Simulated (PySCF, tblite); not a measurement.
**C₅H₁₀GaO₃−: geometry, infrared bands and NMR shifts**

Wanted: the infrared bands and NMR shifts of C₅H₁₀GaO₃− (`C=CC[O][GaH-]1[O]CC[O]1`), by calculation.

Computed with tblite 0.8.0 and PySCF 2.14.0, with density-fitted response routines of our own, on a single molecule in the gas phase. Atoms are numbered from 0 throughout.

### 1 The starting structure

19 atoms, charge -1, multiplicity 1; geometry from: force field or distance geometry start.

Bonds of the start (Å): C0–C1 1.34, C1–C2 1.48, C2–O3 1.41, O3–Ga4 1.84, Ga4–O5 1.80, O5–C6 1.41, C6–C7 1.54, C7–O8 1.40, O8–Ga4 1.80, C0–H9 1.09, C0–H10 1.07, C1–H11 1.10, C2–H12 1.12, C2–H13 1.11, Ga4–H14 1.61, C6–H15 1.12, C6–H16 1.12, C7–H17 1.12, C7–H18 1.11.

### 2 Optimising the geometry with GFN2-xTB

What the job is given:

```
{"job": {"kind": "relax", "xc": "GFN2-xTB", "basis": "xTB"}, "charge": -1, "multiplicity": 1}
C      3.594600     0.069000     0.213300
C      2.609500    -0.506300     0.911900
C      1.181900    -0.365700     0.542000
O      0.960200    -0.951100    -0.723800
Ga    -0.796700    -0.710000    -1.232200
O     -1.947300    -1.179900     0.070300
C     -2.387300     0.079300     0.512900
C     -2.363200     1.125100    -0.616700
O     -1.176300     1.046400    -1.363500
H      3.352200     0.665500    -0.660500
H      4.619000    -0.046900     0.513500
H      2.869400    -1.096600     1.802700
H      0.917400     0.724300     0.524300
H      0.557700    -0.867400     1.310400
H     -1.127900    -1.472200    -2.610800
H     -3.425500    -0.022100     0.919300
H     -1.741500     0.424700     1.358100
H     -3.239700     0.951800    -1.297500
H     -2.466200     2.141100    -0.181000
```

Command:

```
$ OMP_NUM_THREADS=1 python probes_run.py task.json out
```

This one command runs all jobs of the session in turn.

Standard output:

```text
step      E/eV     max force
  0    -801.92944    2.158
  1    -802.03875    1.438
  2    -802.09986    0.647
  3    -802.11890    0.335
  4    -802.13034    0.368
  5    -802.14270    0.339
  6    -802.15373    0.254
  7    -802.15954    0.200
  8    -802.16379    0.189
  9    -802.16816    0.203
 10    -802.17305    0.218
 11    -802.17791    0.210
 12    -802.18251    0.171
 13    -802.18688    0.195
 14    -802.19082    0.185
 15    -802.19391    0.132
 16    -802.19612    0.106
 17    -802.19779    0.099
 18    -802.19928    0.091
 19    -802.20079    0.099
 20    -802.20249    0.087
 21    -802.20442    0.125
 22    -802.20632    0.120
 23    -802.20796    0.102
 24    -802.20951    0.102
 25    -802.21133    0.113
 26    -802.21357    0.143
 27    -802.21596    0.119
 28    -802.21804    0.100
 29    -802.21964    0.082
 30    -802.22096    0.090
 31    -802.22214    0.101
 32    -802.22317    0.089
 33    -802.22412    0.081
 34    -802.22510    0.090
 35    -802.22615    0.084
 36    -802.22714    0.079
 37    -802.22795    0.059
 38    -802.22870    0.059
 39    -802.22955    0.071
 40    -802.23070    0.103
 41    -802.23227    0.116
 42    -802.23429    0.112
 43    -802.23658    0.121
 44    -802.23885    0.108
 45    -802.24099    0.124
 46    -802.24326    0.133
 47    -802.24599    0.133
 48    -802.24903    0.138
 49    -802.25191    0.153
 50    -802.25479    0.177
 51    -802.25841    0.166
 52    -802.26217    0.211
 53    -802.26419    0.271
 54    -802.26980    0.154
 55    -802.27387    0.138
 56    -802.27803    0.172
 57    -802.28389    0.293
 58    -802.28915    0.294
 59    -802.28605    0.381
 60    -802.29882    0.164
 61    -802.30172    0.136
 62    -802.30592    0.173
 63    -802.31244    0.240
 64    -802.31537    0.129
 65    -802.31746    0.153
 66    -802.31984    0.193
 67    -802.32177    0.086
 68    -802.32336    0.076
 69    -802.32411    0.066
 70    -802.32504    0.069
 71    -802.32586    0.057
 72    -802.32641    0.066
 73    -802.32674    0.065
 74    -802.32701    0.047
 75    -802.32729    0.044
 76    -802.32760    0.040
 77    -802.32781    0.040
 78    -802.32802    0.039
 79    -802.32826    0.037
 80    -802.32856    0.046
 81    -802.32891    0.051
 82    -802.32931    0.059
 83    -802.32969    0.058
 84    -802.33008    0.044
 85    -802.33046    0.044
 86    -802.33085    0.044
 87    -802.33123    0.043
 88    -802.33165    0.053
 89    -802.33220    0.066
 90    -802.33310    0.081
 91    -802.33437    0.101
 92    -802.33591    0.114
 93    -802.33742    0.123
 94    -802.33954    0.098
 95    -802.34090    0.120
 96    -802.34259    0.097
 97    -802.34464    0.086
 98    -802.34660    0.093
 99    -802.34843    0.118
100    -802.35028    0.137
101    -802.34939    0.232
102    -802.35311    0.116
103    -802.35432    0.079
104    -802.35703    0.121
105    -802.35867    0.143
106    -802.36335    0.236
107    -802.36765    0.328
108    -802.37266    0.217
109    -802.37134    0.687
110    -802.37792    0.285
111    -802.37978    0.119
112    -802.38086    0.076
113    -802.38204    0.073
114    -802.38268    0.057
115    -802.38372    0.065
116    -802.38470    0.064
117    -802.38541    0.074
118    -802.38622    0.078
119    -802.38698    0.076
120    -802.38762    0.083
121    -802.38821    0.057
122    -802.38868    0.056
123    -802.38922    0.058
124    -802.38973    0.074
125    -802.39043    0.087
126    -802.39113    0.063
127    -802.39196    0.088
128    -802.39274    0.104
129    -802.39325    0.109
130    -802.39427    0.079
131    -802.39498    0.059
132    -802.39571    0.054
133    -802.39631    0.069
134    -802.39701    0.063
135    -802.39753    0.074
136    -802.39817    0.049
137    -802.39875    0.053
138    -802.39945    0.065
139    -802.39999    0.080
140    -802.40055    0.057
141    -802.40099    0.088
142    -802.40150    0.057
143    -802.40188    0.041
144    -802.40228    0.031
145    -802.40249    0.023
146    -802.40262    0.025
147    -802.40274    0.031
148    -802.40285    0.041
149    -802.40297    0.044
150    -802.40310    0.038
151    -802.40320    0.022
152    -802.40331    0.022
153    -802.40343    0.028
154    -802.40358    0.032
155    -802.40376    0.033
156    -802.40404    0.039
157    -802.40445    0.052
158    -802.40500    0.057
159    -802.40558    0.056
160    -802.40614    0.060
161    -802.40669    0.058
162    -802.40723    0.076
163    -802.40775    0.049
164    -802.40821    0.047
165    -802.40843    0.036
166    -802.40855    0.028
167    -802.40865    0.020
168    -802.40873    0.019
169    -802.40882    0.024
170    -802.40891    0.021
171    -802.40900    0.022
172    -802.40909    0.021
173    -802.40918    0.021
174    -802.40925    0.019
175    -802.40930    0.013
176    -802.40933    0.011
177    -802.40936    0.011
178    -802.40940    0.015
179    -802.40944    0.017
180    -802.40949    0.016
181    -802.40955    0.016
182    -802.40961    0.019
183    -802.40969    0.022
184    -802.40976    0.019
185    -802.40982    0.018
186    -802.40987    0.018
187    -802.40991    0.014
188    -802.40996    0.020
189    -802.41002    0.022
190    -802.41009    0.027
191    -802.41019    0.028
192    -802.41029    0.023
193    -802.41038    0.024
194    -802.41046    0.020
195    -802.41052    0.015
196    -802.41055    0.012
197    -802.41057    0.009
```

The steps of the relaxation: (not every step is listed)

```tsv
step	energy from step 0 (eV)	largest force (eV/Å)
0	0.0000	2.1583
1	-0.1093	1.4384
2	-0.1704	0.6468
3	-0.1895	0.3352
4	-0.2009	0.3677
5	-0.2133	0.3386
6	-0.2243	0.2543
7	-0.2301	0.2005
8	-0.2343	0.1892
26	-0.2841	0.1427
44	-0.3094	0.1078
62	-0.3765	0.1730
80	-0.3991	0.0460
98	-0.4172	0.0925
116	-0.4553	0.0638
134	-0.4676	0.0633
152	-0.4739	0.0216
170	-0.4795	0.0207
188	-0.4805	0.0197
192	-0.4809	0.0233
193	-0.4809	0.0237
194	-0.4810	0.0202
195	-0.4811	0.0153
196	-0.4811	0.0117
197	-0.4811	0.0086
```

Close pairs (by a distance rule), those that changed most:

```tsv
bond	before (Å)	after (Å)	change (Å)
Ga4–H14	1.610	1.527	-0.082
Ga4–O5	1.800	1.870	+0.070
Ga4–O8	1.802	1.868	+0.066
O3–Ga4	1.845	1.785	-0.060
C2–H12	1.122	1.100	-0.021
C1–C2	1.481	1.503	+0.021
C2–O3	1.412	1.391	-0.021
C7–H17	1.123	1.103	-0.021
```

The final coordinates are the input of the step that follows.

### 3 Infrared spectrum with GFN2-xTB

What the job is given:

```
{"job": {"kind": "ir", "xc": "GFN2-xTB", "basis": "xTB"}, "charge": -1, "multiplicity": 1}
C      4.161834     0.076143     0.395941
C      3.097183    -0.700759     0.314354
C      1.717195    -0.330337     0.779154
O      0.756295    -0.836863    -0.090098
Ga    -0.901273    -0.705078    -0.739916
O     -2.380871    -0.908107     0.385958
C     -3.161935     0.237262     0.347222
C     -2.838334     1.100718    -0.900544
O     -1.505196     0.983016    -1.264950
H      4.106422     1.068177     0.816171
H      5.134948    -0.239539     0.052715
H      3.160697    -1.686936    -0.126810
H      1.647487     0.763009     0.881052
H      1.578334    -0.763644     1.789079
H     -0.794084    -1.785857    -1.813659
H     -4.231752    -0.038753     0.327151
H     -2.991318     0.845782     1.251414
H     -3.492884     0.772475    -1.725106
H     -3.072552     2.158541    -0.686589
```

Standard output:

```text
mode    cm-1     km/mol
  1     -10.0      0.29
  2      35.3      1.10
  3      45.6      1.17
  4      68.3      1.22
  5      98.2      2.40
  6     136.3      0.90
  7     162.0     11.89
  8     193.3     18.49
  9     269.0     53.71
 10     305.2     26.94
 11     347.8     39.91
 12     367.5     90.27
 13     473.1     54.67
 14     483.4     48.51
 15     488.4     64.11
 16     619.1    120.20
 17     623.1     73.12
 18     642.0     48.80
 19     871.7     12.21
 20     892.2     18.10
 21     901.0     36.47
 22     918.3      6.79
 23     959.8      3.09
 24    1021.6     17.49
 25    1074.3      7.33
 26    1080.3    320.22
 27    1093.7     80.93
 28    1124.6     12.30
 29    1136.6     88.48
 30    1218.4      0.30
 31    1222.6      0.22
 32    1236.8      7.11
 33    1262.6      2.83
 34    1322.8     12.46
 35    1325.4     28.85
 36    1339.6     11.52
 37    1420.9      3.28
 38    1464.6      0.74
 39    1495.4      7.00
 40    1506.3     33.99
 41    1707.1     11.99
 42    1772.1    332.15
 43    2743.6    105.93
 44    2759.3     62.39
 45    2779.8    255.16
 46    2809.2    121.29
 47    2821.2    268.08
 48    2837.8     74.33
 49    3057.9     27.87
 50    3074.2     52.64
 51    3095.2     96.28
```

Which atoms move in the most intense modes:

```tsv
cm⁻¹	km/mol	atoms
619	120.2	H14 35 %, C1 12 %
1080	320.2	C2 23 %, O3 18 %, C7 18 %, C6 16 %
1772	332.1	H14 99 %
2744	105.9	H13 89 %
2780	255.2	H18 42 %, H15 24 %, H17 21 %
2809	121.3	H16 47 %, H17 24 %, H15 17 %
2821	268.1	H17 33 %, H18 32 %, H16 17 %, H15 15 %
3095	96.3	H9 65 %, H10 21 %
```

### 4 Nuclear shieldings: PBE0/pcSseg-1

Same as in step 3 but for these lines:

```diff
@@ -1,2 +1,2 @@
-{"job": {"kind": "ir", "xc": "GFN2-xTB", "basis": "xTB"}, "charge": -1, "multiplicity": 1}
+{"job": {"kind": "nmr", "xc": "PBE0", "basis": "pcSseg-1"}, "charge": -1, "multiplicity": 1}
 C      4.161834     0.076143     0.395941
```

With the program's defaults for keys left out, this is: GIAO PBE0/pcSseg-1 NMR shielding, non-relativistic, gas phase.

Standard output:

```text
coarse grid: 73576 points
cycle   1  E = -2345.8084237793  dE =  6.294e-01  |g| = 1.564e+00  |ddm| = 4.014e+00
cycle   2  E = -2345.1400140222  dE =  6.684e-01  |g| = 2.460e+00  |ddm| = 3.942e+00
cycle   3  E = -2346.1619044738  dE = -1.022e+00  |g| = 2.515e-01  |ddm| = 2.979e+00
cycle   4  E = -2346.1714200501  dE = -9.516e-03  |g| = 1.076e-01  |ddm| = 2.328e-01
cycle   5  E = -2346.1729283834  dE = -1.508e-03  |g| = 2.350e-02  |ddm| = 9.008e-02
cycle   6  E = -2346.1730218853  dE = -9.350e-05  |g| = 9.647e-03  |ddm| = 2.623e-02
cycle   7  E = -2346.1730397853  dE = -1.790e-05  |g| = 1.653e-03  |ddm| = 7.923e-03
cycle   8  E = -2346.1730402897  dE = -5.043e-07  |g| = 5.581e-04  |ddm| = 1.989e-03
final grid: 156680 points
cycle   9  E = -2346.1730227595  dE = -3.566e-08  |g| = 6.550e-04  |ddm| = 1.778e-03
cycle  10  E = -2346.1730226964  dE =  6.313e-08  |g| = 8.669e-04  |ddm| = 1.184e-03
cycle  11  E = -2346.1730228520  dE = -1.557e-07  |g| = 1.385e-04  |ddm| = 7.194e-04
cycle  12  E = -2346.1730228559  dE = -3.886e-09  |g| = 7.978e-06  |ddm| = 1.113e-04
cycle  13  E = -2346.1730228559  dE = -1.455e-11  |g| = 4.481e-06  |ddm| = 1.127e-05
converged SCF energy = -2346.1730228559

GIAO shielding tensors (ppm)
atom      isotropic    diamagn.    paramagn.     s11        s22        s33       span
  0 C       80.035     252.696    -172.661    -27.067    102.835    164.339    191.406
  1 C       23.549     255.498    -231.949    -98.283     29.778    139.153    237.437
  2 C      113.691     239.221    -125.531     88.255    103.710    149.107     60.853
  3 O      299.682     403.349    -103.667    260.183    306.325    332.539     72.357
  4 Ga    1494.509    2641.478   -1146.968   1422.098   1467.195   1594.235    172.137
  5 O      311.364     406.559     -95.195    225.455    334.545    374.093    148.639
  6 C      114.417     240.173    -125.755     89.977    103.034    150.241     60.264
  7 C      114.737     239.159    -124.422     86.402    105.146    152.662     66.260
  8 O      313.927     404.825     -90.899    236.540    341.407    363.833    127.293
  9 H       26.920      31.986      -5.066     24.307     25.896     30.558      6.251
 10 H       27.128      27.023       0.105     24.247     26.037     31.099      6.852
 11 H       25.009      31.285      -6.276     20.920     25.203     28.903      7.983
 12 H       26.968      32.626      -5.659     21.813     25.989     33.101     11.287
 13 H       26.621      30.010      -3.389     21.101     26.611     32.152     11.050
 14 H       28.035      31.697      -3.662     20.118     23.443     40.544     20.427
 15 H       27.917      27.575       0.341     23.891     26.122     33.738      9.847
 16 H       27.790      30.245      -2.455     22.311     25.653     35.405     13.094
 17 H       27.820      28.065      -0.246     22.152     25.656     35.651     13.499
 18 H       27.819      28.562      -0.744     23.655     26.149     33.652      9.997
```

Run time: 2.1 min. Hardware: 1 thread of Intel Xeon at 2.50GHz, shared host; peak memory 1.1 GiB.

Shifts follow as δ = σ(reference) − σ, with reference shieldings (ppm) from runs at the same level and on the same kind of geometry: 1H TMS 31.72, 13C TMS 186.9, 17O H2O 336.1. The references are single molecules in the gas phase, so shifts against H2O, NH3, PH3, H3PO4 or CFCl3 are not on the usual liquid scales and can be off by tens of ppm. Atoms listed in one row are averaged.

```tsv
atoms	environment	σ (ppm)	δ (ppm)
C1	alkene CH	23.5	163.4
C0	terminal =CH2 carbon	80.0	106.9
C2	allylic sp3 CH2 bonded to O	113.7	73.2
C6, C7	sp3 CH2 bonded to O	114.6	72.3
H11	hydrogen on an alkene CH	25.01	6.71
H12, H13	hydrogen on an allylic sp3 CH2 bonded to O	26.79	4.92
H9	hydrogen on a terminal =CH2 carbon	26.92	4.80
H10	hydrogen on a terminal =CH2 carbon	27.13	4.59
H16, H18	hydrogen on an sp3 CH2 bonded to O	27.80	3.91
H15, H17	hydrogen on an sp3 CH2 bonded to O	27.87	3.85
H14	hydrogen on a Ga bonded to 3 O, in a 5-membered ring	28.04	3.68
O3	oxygen bonded to C, Ga	299.7	36.4
O5, O8	oxygen bonded to C, Ga, in a 5-membered ring	312.6	23.4
Ga4	Ga bonded to 3 O, H, in a 5-membered ring	1495	–
```

Charges from the same density, by scheme (e):

```tsv
atoms	Mulliken	IAO	Hirshfeld	ESP fit
C0	-0.19	-0.36	-0.14	-0.53
C1	-0.24	-0.11	-0.04	-0.13
C2	0.21	-0.03	-0.01	0.40
O3	-0.78	-0.64	-0.31	-0.66
Ga4	1.07	0.86	0.37	1.02
O5, O8	-0.74	-0.67	-0.35	-0.70
C6, C7	0.09	-0.05	-0.04	0.26
```

Mayer bond orders: C0–C1 1.96, C1–C2 1.01, C2–O3 0.98, O3–Ga4 0.66, Ga4–O5 0.66, O5–C6 1.03, C6–C7 0.99, C7–O8 1.02, O8–Ga4 0.66.

Ring of atoms Ga4, O5, C6, C7, O8: NICS(0) -6.3, NICS(1) -2.5, NICS(1)zz -4.5 ppm (means of both faces).

### 5 Summary of results

| quantity | value |
| --- | --- |
| strongest single infrared mode (GFN2-xTB) | 1772 cm⁻¹, 332 km/mol |
| zero-point energy (GFN2-xTB) | 86.8 kcal/mol |
| 13C shifts against TMS (PBE0/pcSseg-1, means over atoms taken as alike) | 163.4, 106.9, 73.2, 72.3 ppm |
| 1H shifts against TMS (PBE0/pcSseg-1, means over atoms taken as alike) | 6.71, 4.92, 4.80, 4.59, 3.91, 3.85, 3.68 ppm |
| 17O shifts against H2O (PBE0/pcSseg-1, means over atoms taken as alike) | 36.4, 23.4 ppm |
| shieldings of Ga (PBE0/pcSseg-1) | Ga4 1494.5 ppm |

**Reading.** Relaxing lowered the energy by 0.481 eV in 197 steps; the close pair that moved most is Ga4–H14, from 1.610 to 1.527 Å. The lowest mode is slightly imaginary (10i cm⁻¹), a soft motion within the noise of the Hessian, so the minimum is not strictly shown. The strongest single mode, at 1772 cm⁻¹, moves mainly H14. GFN2-xTB is a fitted tight-binding method: band positions and strengths are rough. Its intensities can rank the bands wrongly. At PBE0/pcSseg-1: The largest span, 237 ppm, is at C1, where the paramagnetic term is -232 ppm. Spin-orbit coupling is left out, which matters for shieldings and couplings at and beside the heavy atoms.
